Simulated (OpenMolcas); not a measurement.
# Tb²⁺ among point charges: CASSCF levels and susceptibility, part 2 of 2

Aim: the splitting of the states of Tb²⁺ in the field of 4 point charges, its lowest levels with spin-orbit coupling and its magnetic susceptibility.

OpenMolcas 26.06; ANO-RCC-VDZP, DKH2, active space 9 electrons in 7 orbitals (4f), orbitals: highest spin of each parity. Surroundings: 4 point charges of -2 e arranged as a tetrahedron (Td), 2.58 Å from the ion. Earlier steps stand in the parts before.

**6. State interaction with spin-orbit coupling**

a.inp reads:

```
&RASSI
NrOfJobIphs=3 21 108 39
1 2 3 4 5 6 7 8 9 10 11 12 13 14 15 16 17 18 19 20 21
1 2 3 4 5 6 7 8 9 10 11 12 13 14 15 16 17 18 19 20 21 22 23 24 25 26 27
28 29 30 31 32 33 34 35 36 37 38 39 40 41 42 43 44 45 46 47 48 49 50 51
52 53 54 55 56 57 58 59 60 61 62 63 64 65 66 67 68 69 70 71 72 73 74 75
76 77 78 79 80 81 82 83 84 85 86 87 88 89 90 91 92 93 94 95 96 97 98 99
100 101 102 103 104 105 106 107 108
1 2 3 4 5 6 7 8 9 10 11 12 13 14 15 16 17 18 19 20 21 22 23 24 25 26 27
28 29 30 31 32 33 34 35 36 37 38 39
IphNames
JOB001
JOB002
JOB003
EJob
SpinOrbit
DIPRint=1.0
SOCoupling=1000.0
Subsets=2
Property=9
'ANGMOM' 1 'ANGMOM' 2 'ANGMOM' 3 'MLTPL  1' 1 'MLTPL  1' 2 'MLTPL  1' 3
'AMFI' 1 'AMFI' 2 'AMFI' 3
SOProperty=3
'ANGMOM' 1 'ANGMOM' 2 'ANGMOM' 3
```

The program printed:

```text
SPIN-FREE ENERGIES:
  (Shifted by EMIN (a.u.) =     -11701.3219005956)

 SF State       Relative EMIN(au)   Rel lowest level(eV)    D:o, cm**(-1)      L_eff

     1             0.0000000000        0.0000000000              0.0000         5.0
     2             0.0000000000        0.0000000000              0.0000         5.0
     3             0.0000000000        0.0000000000              0.0000         5.0
     4             0.0002356875        0.0064133833             51.7274         5.0
     5             0.0002356875        0.0064133833             51.7274         5.0
     6             0.0004458946        0.0121334099             97.8626         5.0
     7             0.0004458946        0.0121334099             97.8626         5.0
     8             0.0004458946        0.0121334099             97.8626         5.0
     9             0.0010957656        0.0298173012            240.4928         5.0
    10             0.0010957656        0.0298173012            240.4928         5.0
    11             0.0010957656        0.0298173012            240.4928         5.0
    12             0.0313942562        0.8542812312           6890.2428         3.0
    13             0.0315280728        0.8579225652           6919.6121         3.0
    14             0.0315280728        0.8579225652           6919.6121         3.0
    15             0.0315280728        0.8579225652           6919.6121         3.0
    16             0.0319002015        0.8680487049           7001.2850         3.0
    17             0.0319002015        0.8680487049           7001.2850         3.0
    18             0.0319002015        0.8680487049           7001.2850         3.0
    22             0.1032727899        2.8101957742          22665.7575         6.0
    23             0.1033223101        2.8115432881          22676.6259         6.0
    24             0.1033223101        2.8115432881          22676.6259         6.0
    25             0.1033223101        2.8115432881          22676.6259         6.0
    26             0.1034073637        2.8138577131          22695.2930         5.9
    27             0.1034073637        2.8138577131          22695.2930         5.9
    28             0.1034073637        2.8138577131          22695.2930         5.9
    29             0.1036412486        2.8202220477          22746.6248         5.7
    30             0.1039410526        2.8283801287          22812.4242         6.0
    31             0.1039410526        2.8283801287          22812.4242         6.0
    32             0.1039410526        2.8283801287          22812.4242         6.0
    33             0.1039914780        2.8297522755          22823.4913         6.0
    34             0.1039914780        2.8297522755          22823.4913         6.0
    35             0.1042989752        2.8381196992          22890.9791         3.5
    36             0.1048511316        2.8531446399          23012.1635         3.4
    37             0.1048511316        2.8531446399          23012.1635         3.4
    38             0.1048511316        2.8531446399          23012.1635         3.4
    39             0.1049642018        2.8562214367          23036.9795         9.0
    40             0.1049955857        2.8570754359          23043.8675         8.9
    41             0.1049955857        2.8570754359          23043.8675         8.9
    42             0.1049955857        2.8570754359          23043.8675         8.9
    43             0.1050048314        2.8573270243          23045.8967         8.9
Eigenvalues of complex Hamiltonian:
   -----------------------------------
  (Shifted by EMIN (a.u.) =     -11701.3219005956)

 SO State       Relative EMIN(au)   Rel lowest level(eV)    D:o, cm**(-1)     J-value

     1            -0.0233683456        0.0000000000              0.0000         6.1
     2            -0.0233683456        0.0000000000              0.0000         6.1
     3            -0.0233683456        0.0000000000              0.0000         5.9
     4            -0.0233683456        0.0000000000              0.0000         6.1
     5            -0.0232453152        0.0033478284             27.0021         6.1
     6            -0.0232453152        0.0033478284             27.0021         6.1
     7            -0.0232453152        0.0033478283             27.0021         6.0
     8            -0.0232453152        0.0033478283             27.0021         6.0
     9            -0.0229361455        0.0117607644             94.8570         6.0
    10            -0.0229361455        0.0117607644             94.8570         6.0
    11            -0.0227318992        0.0173185896            139.6838         6.9
    12            -0.0227318992        0.0173185896            139.6838         6.8
    13            -0.0227318992        0.0173185896            139.6838         5.0
    14            -0.0227318992        0.0173185896            139.6838         5.2
    15            -0.0226622500        0.0192138407            154.9701         6.0
    16            -0.0226622500        0.0192138407            154.9701         6.0
    17            -0.0100665001        0.3619616561           2919.4176         5.2
    18            -0.0100665001        0.3619616561           2919.4176         5.2
    19            -0.0100643818        0.3620192964           2919.8825         5.2
    20            -0.0100643818        0.3620192964           2919.8825         5.2
    21            -0.0100410041        0.3626554360           2925.0134         5.2
    22            -0.0100410041        0.3626554360           2925.0134         5.2
    23            -0.0100410041        0.3626554360           2925.0134         5.2
    24            -0.0100410041        0.3626554360           2925.0134         5.3
    25            -0.0098337010        0.3682964415           2970.5111         4.9
    26            -0.0098337010        0.3682964415           2970.5111         5.4
    27            -0.0098337010        0.3682964415           2970.5111         5.6
    28            -0.0098337010        0.3682964415           2970.5111         5.0
    29            -0.0097840823        0.3696466358           2981.4012         5.2
    30            -0.0097840823        0.3696466358           2981.4012         5.2
    31            -0.0004077418        0.6247898594           5039.2701         4.4
    32            -0.0004077418        0.6247898594           5039.2701         4.4
    33            -0.0004077418        0.6247898593           5039.2701         4.4
    34            -0.0004077418        0.6247898593           5039.2701         4.4
    35            -0.0002676607        0.6286016592           5070.0143         4.5
    36            -0.0002676607        0.6286016592           5070.0143         4.4
    37            -0.0002676607        0.6286016592           5070.0143         4.4
    38            -0.0002676607        0.6286016592           5070.0143         4.3
    39            -0.0002654725        0.6286612042           5070.4946         4.4
    40            -0.0002654725        0.6286612042           5070.4946         4.4
    41            -0.0001933273        0.6306243735           5086.3286         4.4
Weights of the five most important spin-orbit-free states for each spin-orbit state.

 SO State  Total energy (au)           Spin-free states, spin, and weights
 -------------------------------------------------------------------------------------------------------
    1        -0.023368       3 2.5  0.2489    1 2.5  0.1933    2 2.5  0.1726    4 2.5  0.1207    5 2.5  0.0942
    2        -0.023368       2 2.5  0.2378    3 2.5  0.1961    1 2.5  0.1809    5 2.5  0.1317    4 2.5  0.0831
    3        -0.023368       1 2.5  0.2480    2 2.5  0.2189    3 2.5  0.1479    4 2.5  0.1393    5 2.5  0.0755
    4        -0.023368       3 2.5  0.2269    1 2.5  0.1975    2 2.5  0.1905    5 2.5  0.1282    4 2.5  0.0866
    5        -0.023245       8 2.5  0.1671    5 2.5  0.1511    4 2.5  0.1411    1 2.5  0.1212    3 2.5  0.1114
    6        -0.023245       8 2.5  0.1603    4 2.5  0.1474    5 2.5  0.1448    1 2.5  0.1245    7 2.5  0.1103
    7        -0.023245       6 2.5  0.1609    4 2.5  0.1513    5 2.5  0.1410    2 2.5  0.1256    7 2.5  0.1175
    8        -0.023245       6 2.5  0.1594    5 2.5  0.1476    4 2.5  0.1447    2 2.5  0.1193    3 2.5  0.1123
    9        -0.022936       4 2.5  0.1736    5 2.5  0.1736   11 2.5  0.1306    9 2.5  0.1306   10 2.5  0.1306
   10        -0.022936       4 2.5  0.1736    5 2.5  0.1736   11 2.5  0.1306    9 2.5  0.1306   10 2.5  0.1306
   11        -0.022732      10 2.5  0.1930    8 2.5  0.1766   11 2.5  0.1560    9 2.5  0.1462    7 2.5  0.1330
   12        -0.022732      11 2.5  0.1688   10 2.5  0.1687    8 2.5  0.1626    9 2.5  0.1577    7 2.5  0.1418
```

These steps: 76 s of run time, 1 thread, shared host.

Spin-free states, with their symmetry labels:

| state | degeneracy | E (cm-1) | free-ion L (%) |
| --- | --- | --- | --- |
| 6T2 | 3 | 0 | H (100) |
| 6E | 2 | 52 | H (100) |
| 6T1 | 3 | 98 | H (100) |
| 6T2 | 3 | 240 | H (100) |
| 6A1 | 1 | 6890 | F (100) |
| 6T1 | 3 | 6920 | F (100) |
| 6T2 | 3 | 7001 | F (100) |
| 4A2 | 1 | 22666 | I (99) |
| 4T2 | 3 | 22677 | I (97) |
| 4T1 | 3 | 22695 | I (95) |
| 4A1 | 1 | 22747 | I (86) |
| 4T1 | 3 | 22812 | I (99) |
| 4E | 2 | 22823 | I (100) |
| 4A1 | 1 | 22891 | F (86) |
| 4T1 | 3 | 23012 | F (93) |
| 4A1 | 1 | 23037 | M (100) |
| 4T2 | 3 | 23044 | M (99) |
| 4T1 | 3 | 23046 | M (98) |
| 4T2 | 3 | 23073 | F (95) |
| 4E | 2 | 23091 | M (100) |
| 4T2 | 3 | 23104 | M (98) |
| 4A2 | 1 | 23126 | M (100) |
| 4T2 | 3 | 23252 | M (100) |
| 4T1 | 3 | 23259 | M (99) |

With spin-orbit coupling:

```csv
E (cm-1),Degeneracy,Label,2S+1,J,abs mJ (%),g
0.0,4,Γ8,6,7.50,11/2 (39),
27.0,4,Γ8,6,7.50,7/2 (39),
94.9,2,Γ6,6,7.49,13/2 (40),7.51 7.51 7.51
139.7,4,Γ8,6,7.50,3/2 (32),
155.0,2,Γ7,6,7.50,1/2 (52),6.64 6.64 6.64
2919,2,Γ7,6,6.50,9/2 (69),6.42 6.42 6.42
2920,2,Γ6,6,6.49,11/2 (45),5.15 5.15 5.15
2925,4,Γ8,6,6.50,7/2 (30),
2971,4,Γ8,6,6.50,1/2 (39),
2981,2,Γ6,6,6.50,3/2 (35),6.02 6.02 6.02
5039,4,Γ8,6,5.50,1/2 (26),
5070,4,Γ8,6,5.50,5/2 (35),
5070,2,Γ7,6,5.50,7/2 (73),4.44 4.44 4.44
5086,2,Γ6,6,5.50,3/2 (46),4.40 4.40 4.40
6657,2,Γ7,6,4.50,1/2 (58),3.84 3.84 3.84
6700,4,Γ8,6,4.50,3/2 (43),
6720,4,Γ8,6,4.50,5/2 (43),
7947,2,Γ7,6,3.50,1/2 (58),1.86 1.86 1.86
7985,2,Γ6,6,3.50,5/2 (75),2.67 2.67 2.67
8006,4,Γ8,6,3.50,3/2 (37),
8852,2,Γ7,6,5.49,7/2 (73),5.31 5.31 5.31
8859,4,Γ8,6,5.48,9/2 (40),
8897,2,Γ6,6,5.47,3/2 (46),5.25 5.25 5.25
8908,4,Γ8,6,5.49,1/2 (44),
```

The table of states holds 24 of 68 computed; the rest, higher up, is left out. Principal g values are given for doublets only; a zero marks a field direction without first-order Zeeman splitting.

Powder χT (cm³ K/mol): 9.89 at 2 K, 10.54 at 5 K, 11.52 at 10 K, 12.57 at 20 K, 13.44 at 50 K, 13.83 at 100 K, 13.95 at 150 K, 14.01 at 200 K, 14.04 at 250 K, 14.05 at 300 K.

Stevens parameters of the J = 15/2 multiplet, 155 cm⁻¹ wide (cm⁻¹): B40 = 4.416e-03, B44 = 2.208e-02, B60 = -6.711e-06, B64 = 1.410e-04.

Orbitals of the lowest block (energies include the constant potential of the surroundings):

| shell | space | energy (hartree) | mean occupation | ⟨r²⟩ (bohr²) |
| --- | --- | --- | --- | --- |
| 1s | inactive | -1916.5981 | 2.000 | 0.000598 |
| 2s | inactive | -321.3848 | 2.000 | 0.00980 |
| 2p | inactive | -285.9504 | 6.000 | 0.00792 |
| 3s | inactive | -72.2768 | 2.000 | 0.0650 |
| 3p | inactive | -61.0545 | 6.000 | 0.0652 |
| 3d | inactive | -46.0927 | 10.000 | 0.0549 |
| 4s | inactive | -14.2605 | 2.000 | 0.332 |
| 4p | inactive | -10.4567 | 6.000 | 0.374 |
| 4d | inactive | -5.0529 | 10.000 | 0.456 |
| 4f | RAS2 |  | 9.000 | 0.935 |
| 5s | inactive | -0.9786 | 2.000 | 2.07 |
| 5p | inactive | 0.0145 | 6.000 | 2.85 |

**7. What came out**

This closing draws on all 2 parts.

```
                                            quantity                            value
                                              method                           CASSCF
                              spin-free ground state  6T2, 3-fold in its orbital part
first state of the same spin within the active space                  6E at 51.7 cm⁻¹
                                        lowest level                        4-fold Γ8
                                          next level                        27.0 cm⁻¹
                                         χT at 300 K                  14.05 cm³ K/mol
                           effective moment at 300 K                         10.60 μB
```

The spin-free ground state (6T2) comes to 100 % from free-ion H terms and keeps the highest spin of the shell. The quartets, doublets rest on orbitals optimised for another spin in at least one step, which raises them against the optimised states. Not all states of the active space went into the spin-orbit step. High states of lower spin are left out of the spin-orbit mixing, and CASSCF puts spin-flip levels too high. Point charges carry no covalency, so the field is a model and not that of real ligands.

Timing: the OpenMolcas run behind this took 76 s on one thread (processor not recorded). Launch command: `OMP_NUM_THREADS=1 MOLCAS_MEM=2252 MOLCAS_PROJECT=a pymolcas a.inp > a.log`.
